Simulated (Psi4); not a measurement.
**CH4ClGeO (SMILES [CH3][Ge]([OH])[Cl]) at U-revPBE/6-31G(d) (spherical functions)**

What is the energy change on altering one bond length of CH4ClGeO at U-revPBE/6-31G* (spherical functions)? 

Program for the calculation: Psi4 1.11.

### 1 Starting point

CH4ClGeO: 8 atoms, total charge 0, spin state doublet. As SMILES, `[CH3][Ge]([OH])[Cl]`. The coordinates come from a PBE0-D4/def2-TZVP relaxation. This is one conformer, not always the lowest.

Bond lengths: C1–Ge2 1.958 Å, Ge2–O3 1.780 Å, Ge2–Cl4 2.184 Å, C1–H5 1.090 Å, C1–H6 1.092 Å, C1–H7 1.089 Å, O3–H8 0.961 Å. Angles: C1–Ge2–O3 104.8°, C1–Ge2–Cl4 109.0°, O3–Ge2–Cl4 106.9°, Ge2–C1–H5 109.2°, Ge2–C1–H6 107.2°, Ge2–C1–H7 109.9°, Ge2–O3–H8 113.2°, H5–C1–H6 110.0°, H5–C1–H7 110.2°, H6–C1–H7 110.2°.

### 2 A single-point energy at U-revPBE/6-31G(d) (spherical functions)

The input, input.inp:

```
memory 2.2 GB

molecule {
  0 2
  C
  Ge 1 r2
  O 2 r3 1 a3
  Cl 2 r4 3 a4 1 d4
  H 1 r5 2 a5 3 d5
  H 1 r6 5 a6 2 d6
  H 1 r7 5 a7 6 d7
  H 3 r8 2 a8 1 d8

  r2 = 1.958491
  r3 = 1.779622
  a3 = 104.76059
  r4 = 2.18426
  a4 = 106.92189
  d4 = 115.56571
  r5 = 1.089691
  a5 = 109.18388
  d5 = -62.43092
  r6 = 1.091562
  a6 = 110.03044
  d6 = -117.36541
  r7 = 1.088647
  a7 = 110.24031
  d7 = -121.80775
  r8 = 0.961049
  a8 = 113.17139
  d8 = -160.4348
  symmetry c1
  no_reorient
  no_com
}

set {
  reference            uks
  puream               true
  e_convergence        1e-09
  d_convergence        1e-08
  scf_type             pk
  dft_radial_points    99
  dft_spherical_points 590
  maxiter              100
}

result, w = energy('revpbe/6-31G*', return_wfn=True)
oeprop(w, 'DIPOLE', 'LOWDIN_CHARGES', 'QUADRUPOLE')
```

Started as:

```
$ psi4 -n 1 input.inp input.out
```

input.out:

```text
[...]
  Running in c1 symmetry.
[...]
  Nuclear repulsion =  363.285780138025018
[...]
  Multiplicity = 2
[...]
  Nalpha       = 34
  Nbeta        = 33
[...]
    Number of basis functions: 86
[...]
   @UKS iter   1: -2650.58813721646766   -1.62508e+00   3.38654e-02 ADIIS/DIIS
[...]
   @UKS iter  15: -2652.38811661663476   -3.63798e-12   4.23541e-09 DIIS
[...]
   @S^2 Observed:                7.515836496E-01
[...]
    Orbital Energies [Eh]
    ---------------------
    Alpha Occupied:
       1A   -397.093407     2A   -100.654779     3A    -49.212258
       4A    -43.821288     5A    -43.820495     6A    -43.819721
       7A    -18.792833     8A     -9.914679     9A     -9.157782
      10A     -6.974727    11A     -6.967532    12A     -6.967107
      13A     -6.019304    14A     -4.233669    15A     -4.231430
      16A     -4.228692    17A     -1.122303    18A     -1.117963
      19A     -1.116000    20A     -1.114741    21A     -1.113697
      22A     -0.911254    23A     -0.731462    24A     -0.651183
      25A     -0.494619    26A     -0.411625    27A     -0.382439
      28A     -0.374423    29A     -0.326005    30A     -0.312560
      31A     -0.296040    32A     -0.271207    33A     -0.263771
      34A     -0.181611
[...]
  @UKS Final Energy: -2652.38811661663476
   => Energetics <=
    Nuclear Repulsion Energy =            363.2857801380250180
    One-Electron Energy =               -4410.9187571442607805
    Two-Electron Energy =                1517.7912331245020141
    DFT Exchange-Correlation Energy =    -122.5463727349009133
    Empirical Dispersion Energy =           0.0000000000000000
    VV10 Nonlocal Energy =                  0.0000000000000000
    Total Energy =                      -2652.3881166166347612
  UHF NO Occupations:
  HONO-2 :   32  A 1.9999090
  HONO-1 :   33  A 1.9994772
[...]
 Multipole Moments:
 ------------------------------------------------------------------------------------
     Multipole            Electronic (a.u.)      Nuclear  (a.u.)        Total (a.u.)
 ------------------------------------------------------------------------------------
 L = 1.  Multiply by 2.5417464519 to convert [e a0] to [Debye]
 Dipole X            :          2.1240306           -1.6435446            0.4804860
 Dipole Y            :          2.3906476           -2.5595423           -0.1688947
 Dipole Z            :          5.4343447           -5.7336452           -0.2993004
 Magnitude           :                                                    0.5907393
 L = 2.  Multiply by 1.3450342976 to convert [e a0^2] to [Debye ang]
 Quadrupole XX       :       -198.8337625          165.9564712          -32.8772913
 Quadrupole XY       :         98.5960784          -96.8641791            1.7318993
[...]
```

It took 16 s on 1 thread of AMD EPYC 9R45 (Zen 5), shared host; peak memory 1.2 GiB.

### 3 The distorted shape: energy and forces at U-revPBE/6-31G(d) (spherical functions)

The input, job.json:

```json
{
 "schema_name": "qcschema_input",
 "schema_version": 1,
 "molecule": {
  "schema_name": "qcschema_molecule",
  "schema_version": 2,
  "symbols": ["C", "Ge", "O", "Cl", "H", "H", "H", "H"],
  "geometry": [-0.64784158, 2.87318684, -0.43102196, -2.03017624, -0.5067773, 0.17104478, 1.35039829, -2.84328193, 1.66295899, -3.13679986, -2.16709068, -3.44230054, 0.0126177, 3.66176955, 1.3528795, 0.93367021, 2.66059265, -1.73814552, -2.09310412, 4.08469026, -1.25305283, 1.10473389, -4.63587613, 1.50630069],
  "molecular_charge": 0,
  "molecular_multiplicity": 2,
  "fix_symmetry": "c1",
  "fix_com": true,
  "fix_orientation": true
 },
 "driver": "gradient",
 "model": {
  "method": "revpbe",
  "basis": "6-31G*"
 },
 "keywords": {
  "reference": "uks",
  "puream": true,
  "e_convergence": 1e-09,
  "d_convergence": 1e-08,
  "scf_type": "pk",
  "dft_radial_points": 99,
  "dft_spherical_points": 590,
  "maxiter": 100,
  "scf_properties": ["QUADRUPOLE", "DIPOLE", "MAYER_INDICES"]
 }
}
```

Started as:

```
$ psi4 --qcschema job.json -n 1 --memory 2200MB
```

stdout:

```text
[...]
  Running in c1 symmetry.
[...]
  Nuclear repulsion =  339.881612465023636
[...]
  Multiplicity = 2
[...]
  Nalpha       = 34
  Nbeta        = 33
[...]
    Number of basis functions: 86
[...]
   @UKS iter   1: -2650.39013880970879   -1.77815e+00   3.41789e-02 DIIS/ADIIS
[...]
   @UKS iter  19: -2652.34785343546946   -1.36424e-12   1.27646e-09 DIIS
[...]
   @S^2 Observed:                7.550917914E-01
[...]
    Orbital Energies [Eh]
    ---------------------
    Alpha Occupied:
       1A   -397.112752     2A   -100.668327     3A    -49.230840
       4A    -43.840168     5A    -43.839460     6A    -43.838144
       7A    -18.767062     8A     -9.926032     9A     -9.171207
      10A     -6.988068    11A     -6.981146    12A     -6.980428
      13A     -6.034613    14A     -4.248785    15A     -4.247726
      16A     -4.242749    17A     -1.133224    18A     -1.131925
      19A     -1.128895    20A     -1.128270    21A     -1.127946
      22A     -0.851772    23A     -0.743967    24A     -0.662608
      25A     -0.465904    26A     -0.395961    27A     -0.392297
      28A     -0.368417    29A     -0.329946    30A     -0.295600
      31A     -0.294248    32A     -0.262962    33A     -0.222164
      34A     -0.201315
[...]
  @UKS Final Energy: -2652.34785343546946
   => Energetics <=
    Nuclear Repulsion Energy =            339.8816124650236361
    One-Electron Energy =               -4363.8295378787479422
    Two-Electron Energy =                1494.0393107597615199
    DFT Exchange-Correlation Energy =    -122.4392387815070151
    Empirical Dispersion Energy =           0.0000000000000000
    VV10 Nonlocal Energy =                  0.0000000000000000
    Total Energy =                      -2652.3478534354694602
  UHF NO Occupations:
  HONO-2 :   32  A 1.9998033
  HONO-1 :   33  A 1.9978622
[...]
 Multipole Moments:
 ------------------------------------------------------------------------------------
     Multipole            Electronic (a.u.)      Nuclear  (a.u.)        Total (a.u.)
 ------------------------------------------------------------------------------------
 L = 1.  Multiply by 2.5417464519 to convert [e a0] to [Debye]
 Dipole X            :        111.1739707         -111.4171828           -0.2432121
 Dipole Y            :         53.5167665          -52.7933732            0.7233932
 Dipole Z            :         42.5831317          -42.4601542            0.1229775
 Magnitude           :                                                    0.7730287
 L = 2.  Multiply by 1.3450342976 to convert [e a0^2] to [Debye ang]
 Quadrupole XX       :       -355.5190097          322.7436429          -32.7753668
 Quadrupole XY       :        -96.7341556           95.4590209           -1.2751347
[...]
  -Total Gradient:
     Atom            X                  Y                   Z
    ------   -----------------  -----------------  -----------------
       1       -0.007050559621    -0.004112697476     0.002816852786
       2       -0.034679480133     0.044076374137    -0.033098386258
       3        0.028485807799    -0.055042676430     0.011698919432
       4        0.002529787942     0.002116114646     0.010576554944
       5       -0.002162154844    -0.002062996334    -0.006803160318
       6       -0.005603990797    -0.000560582411     0.004917263317
       7        0.006779301927    -0.003929210458     0.003666755272
       8        0.011699765881     0.019502118058     0.006210355403
[...]
```

The result, in JSON:

```text
{
 "driver": "gradient",
 "model": {
  "method": "revpbe",
  "basis": "6-31G*"
 },
 "success": true,
 "return_result": [-0.007050559620924442, -0.0041126974759388285, 0.0028168527858430416, -0.0346794801328863, 0.044076374137083055, -0.03309838625822753, 0.028485807798596496, -0.05504267642982397, 0.011698919432271984, 0.002529787942035386, 0.002116114646053227, 0.010576554943543731, -0.0021621548443941097, -0.0020629963344474533, -0.006803160318310436, -0.0056039907968215286, -0.0005605824108478631, 0.00491726331729006, 0.006779301927261477, -0.0039292104583891485, 0.0036667552715133334, 0.011699765880523603, 0.019502118057689033, 0.00621035540306656],
 "properties": {
  "calcinfo_nbasis": 86,
  "calcinfo_nmo": 86,
  "calcinfo_nalpha": 34,
  "calcinfo_nbeta": 33,
  "calcinfo_natom": 8,
  "nuclear_repulsion_energy": 339.88161246502364,
  "return_energy": -2652.3478534354695,
  "return_gradient": [-0.007050559620924442, -0.0041126974759388285, 0.0028168527858430416, -0.0346794801328863, 0.044076374137083055, -0.03309838625822753, 0.028485807798596496, -0.05504267642982397, 0.011698919432271984, 0.002529787942035386, 0.002116114646053227, 0.010576554943543731, -0.0021621548443941097, -0.0020629963344474533, -0.006803160318310436, -0.0056039907968215286, -0.0005605824108478631, 0.00491726331729006, 0.006779301927261477, -0.0039292104583891485, 0.0036667552715133334, 0.011699765880523603, 0.019502118057689033, 0.00621035540306656],
  "scf_one_electron_energy": -4363.829537878748,
  "scf_two_electron_energy": 1494.0393107597615,
  "scf_xc_energy": -122.43923878150702,
  "scf_dipole_moment": [-0.24321205476474006, 0.7233932433519499, 0.12297746200876958],
  "scf_total_energy": -2652.3478534354695,
  "scf_total_gradient": [-0.007050559620924442, -0.0041126974759388285, 0.0028168527858430416, -0.0346794801328863, 0.044076374137083055, -0.03309838625822753, 0.028485807798596496, -0.05504267642982397, 0.011698919432271984, 0.002529787942035386, 0.002116114646053227, 0.010576554943543731, -0.0021621548443941097, -0.0020629963344474533, -0.006803160318310436, -0.0056039907968215286, -0.0005605824108478631, 0.00491726331729006, 0.006779301927261477, -0.0039292104583891485, 0.0036667552715133334, 0.011699765880523603, 0.019502118057689033, 0.00621035540306656],
  "scf_iterations": 19
 }
}
```

Run time: 24 s. Hardware: 1 thread of AMD EPYC 9R45 (Zen 5), shared host; peak memory 1.1 GiB.

### 4 Outcome

At U-revPBE/6-31G* (spherical functions):

| quantity | value |
| --- | --- |
| first shape: total energy | -2652.38812 Eh |
| first shape: dipole moment | 1.50 D |
| first shape: HOMO energy (highest over α and β) | -4.94 eV |
| first shape: LUMO energy (lowest over α and β) | -3.73 eV |
| first shape: ⟨S²⟩ | 0.752 |
| distorted shape: total energy | -2652.34785 Eh |
| distorted shape: dipole moment | 1.96 D |
| distorted shape: HOMO energy (highest over α and β) | -5.48 eV |
| distorted shape: LUMO energy (lowest over α and β) | -4.45 eV |
| distorted shape: ⟨S²⟩ | 0.755 |
| distorted shape: largest force on an atom | 3.349 eV/Å |
| energy change with the Ge2–O3 bond stretched from 1.780 to 2.313 Å | 1.096 eV |

With the Ge2–O3 bond stretched from 1.780 to 2.313 Å the energy rises by 1.10 eV (106 kJ/mol). The first shape isn't relaxed at this level, so the change isn't measured from a minimum.
